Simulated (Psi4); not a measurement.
# MN15/def2-TZVP (core potential, sweep point 4) run of InHCl2 (SMILES [Cl][InH][Cl])

Aim: the vertical ionisation energy of InHCl2 at MN15/def2-TZVP (core potential, sweep point 4), from 2 runs. Input form: a Python script.

The calculation is run with Psi4 1.11.

4 further runs of the same task are left out: 4 set aside as unsound or not needed.

## 1. The system as given

The species is InHCl2 (4 atoms), meant as a singlet with charge 0. SMILES: `[Cl][InH][Cl]`. The shape is that of a PBE0-D4/def2-TZVP optimisation.

Bond lengths: Cl1–In2 2.312 Å, In2–Cl3 2.312 Å, In2–H4 1.694 Å. Angles: Cl1–In2–Cl3 111.9°, Cl1–In2–H4 124.1°, Cl3–In2–H4 124.1°.

## 2. The energy at MN15/def2-TZVP (core potential, sweep point 4)

Input file calc.py:

```python
import psi4

psi4.set_memory(1600000000)
psi4.set_num_threads(1)
psi4.core.set_output_file('output.dat', False)

m = psi4.geometry("""
0 1
Cl    -1.807300     0.708800    -0.992600
In     0.149700     0.132200     0.095600
Cl     0.538000    -2.146000     0.019800
H      1.175200     1.244600     0.856900
units angstrom
symmetry c1
""")

psi4.set_options({
    'basis': 'def2-TZVP',
    'puream': True,
    'scf_type': 'pk',
    'dft_radial_points': 50,
    'dft_spherical_points': 194,
})

e = psi4.energy('mn15')
print(f'total energy {e:.8f} hartree = {e * 27.211386:.5f} eV')
```

Command:

```
$ python calc.py
```

output.dat:

```text
[...]
    !!!  WARNING: ECP capability is in beta. Please check occupations closely.  !!!
[...]
  Running in c1 symmetry.
[...]
  Nuclear repulsion =  214.953731184277160
[...]
  Multiplicity = 1
[...]
  Nalpha       = 28
  Nbeta        = 28
[...]
    Number of basis functions: 130
[...]
   @RKS iter   1: -1110.52266482390678   -1.00604e+00   5.04550e-03 DIIS/ADIIS
[...]
   @RKS iter   8: -1110.65288686929125   -2.67894e-08   3.66090e-07 DIIS
[...]
    Orbital Energies [Eh]
    ---------------------
    Doubly Occupied:
       1A   -100.332603     2A   -100.332595     3A     -9.155547
       4A     -9.155530     5A     -7.172624     6A     -7.172619
       7A     -7.166185     8A     -7.166180     9A     -7.164792
      10A     -7.164784    11A     -4.588674    12A     -3.075527
      13A     -3.063760    14A     -3.061157    15A     -0.884897
      16A     -0.883694    17A     -0.863645    18A     -0.862838
      19A     -0.861206    20A     -0.821773    21A     -0.801996
      22A     -0.500847    23A     -0.404077    24A     -0.397931
      25A     -0.377805    26A     -0.363094    27A     -0.357040
      28A     -0.355473
[...]
  @RKS Final Energy: -1110.65288686929125
   => Energetics <=
    Nuclear Repulsion Energy =            214.9537311842771601
    One-Electron Energy =               -2035.4616387912426489
    Two-Electron Energy =                 751.5624071894040981
    DFT Exchange-Correlation Energy =     -41.7073864517297679
    Empirical Dispersion Energy =           0.0000000000000000
    VV10 Nonlocal Energy =                  0.0000000000000000
    Total Energy =                      -1110.6528868692912511
[...]
 Multipole Moments:
 ------------------------------------------------------------------------------------
     Multipole            Electronic (a.u.)      Nuclear  (a.u.)        Total (a.u.)
 ------------------------------------------------------------------------------------
 L = 1.  Multiply by 2.5417464519 to convert [e a0] to [Debye]
 Dipole X            :         18.4329726          -17.8102192            0.6227534
 Dipole Y            :         19.9946881          -19.3190719            0.6756162
 Dipole Z            :         13.6769631          -13.2149844            0.4619787
 Magnitude           :                                                    1.0284470
[...]
```

The script printed:

```text
total energy -1110.65288687 hartree = -30222.40442 eV
```

It took 8.7 s on 1 thread of Intel Xeon 6975P-C (Granite Rapids), shared host; peak memory 0.85 GiB.

## 3. The doublet cation, same level

Input file calc.py:

```python
import psi4

psi4.set_memory('1600 MB')
psi4.set_num_threads(1)
psi4.set_output_file('cl2hin.out', False)

molecule = psi4.geometry("""
1 2
Cl    -1.807300     0.708800    -0.992600
In     0.149700     0.132200     0.095600
Cl     0.538000    -2.146000     0.019800
H      1.175200     1.244600     0.856900
units angstrom
symmetry c1
""")

options = {'reference': 'uks', 'puream': True, 'scf_type': 'pk', 'dft_radial_points': 50, 'dft_spherical_points': 194, 'maxiter': 150}
psi4.set_options(options)

e, wfn = psi4.energy("mn15/def2-TZVP", molecule=molecule, return_wfn=True)
print('E =', round(e, 9))
```

Command:

```
$ python calc.py
```

cl2hin.out:

```text
[...]
    !!!  WARNING: ECP capability is in beta. Please check occupations closely.  !!!
[...]
  Running in c1 symmetry.
[...]
  Nuclear repulsion =  214.953731184277160
[...]
  Multiplicity = 2
[...]
  Nalpha       = 28
  Nbeta        = 27
[...]
    Number of basis functions: 130
[...]
   @UKS iter   1: -1110.16985556498844   -6.53234e-01   4.08611e-03 ADIIS/DIIS
[...]
   @UKS iter  15: -1110.23974620025388   -1.43453e-07   7.12387e-07 DIIS
[...]
   @S^2 Observed:                7.602919561E-01
[...]
    Orbital Energies [Eh]
    ---------------------
    Alpha Occupied:
       1A   -100.588103     2A   -100.588052     3A     -9.408717
       4A     -9.408663     5A     -7.428519     6A     -7.428469
       7A     -7.419571     8A     -7.419512     9A     -7.415267
      10A     -7.415217    11A     -4.816061    12A     -3.300457
      13A     -3.291787    14A     -3.289971    15A     -1.118714
      16A     -1.115270    17A     -1.091583    18A     -1.088315
      19A     -1.086784    20A     -1.056839    21A     -1.039092
      22A     -0.727920    23A     -0.636501    24A     -0.635992
      25A     -0.606951    26A     -0.598545    27A     -0.595618
      28A     -0.594831
    Alpha Virtual:
[...]
  @UKS Final Energy: -1110.23974620025388
   => Energetics <=
    Nuclear Repulsion Energy =            214.9537311842771601
    One-Electron Energy =               -2022.1714993120688177
    Two-Electron Energy =                 738.4874158916570650
    DFT Exchange-Correlation Energy =     -41.5093939641192478
    Empirical Dispersion Energy =           0.0000000000000000
    VV10 Nonlocal Energy =                  0.0000000000000000
    Total Energy =                      -1110.2397462002538759
[...]
 Multipole Moments:
 ------------------------------------------------------------------------------------
     Multipole            Electronic (a.u.)      Nuclear  (a.u.)        Total (a.u.)
 ------------------------------------------------------------------------------------
 L = 1.  Multiply by 2.5417464519 to convert [e a0] to [Debye]
 Dipole X            :         18.2330688          -17.8102192            0.4228496
 Dipole Y            :         19.7780748          -19.3190719            0.4590029
 Dipole Z            :         13.5284896          -13.2149844            0.3135052
 Magnitude           :                                                    0.6984060
[...]
```

On the terminal:

```text
E = -1110.2397462
```

Wall time 16 s (1 thread of Intel Xeon 6975P-C (Granite Rapids), shared host); peak memory 0.85 GiB.

## 4. Results

Level: MN15/def2-TZVP (core potential, sweep point 4).

```
                                          quantity           value
                      singlet InHCl2: total energy  -1110.65289 Eh
                     singlet InHCl2: dipole moment          2.61 D
                       singlet InHCl2: HOMO energy        -9.67 eV
                       singlet InHCl2: LUMO energy        -1.55 eV
                     singlet InHCl2: HOMO–LUMO gap         8.12 eV
                      doublet cation: total energy  -1110.23975 Eh
doublet cation: HOMO energy (highest over α and β)       -15.00 eV
 doublet cation: LUMO energy (lowest over α and β)       -12.80 eV
                              doublet cation: ⟨S²⟩           0.760
vertical ionisation energy (to the doublet cation)       11.242 eV
```

What this shows: Removing an electron at fixed nuclei costs 11.24 eV (259 kcal/mol). The negative HOMO energy of the first species, 9.67 eV, lies 1.57 eV below that difference.
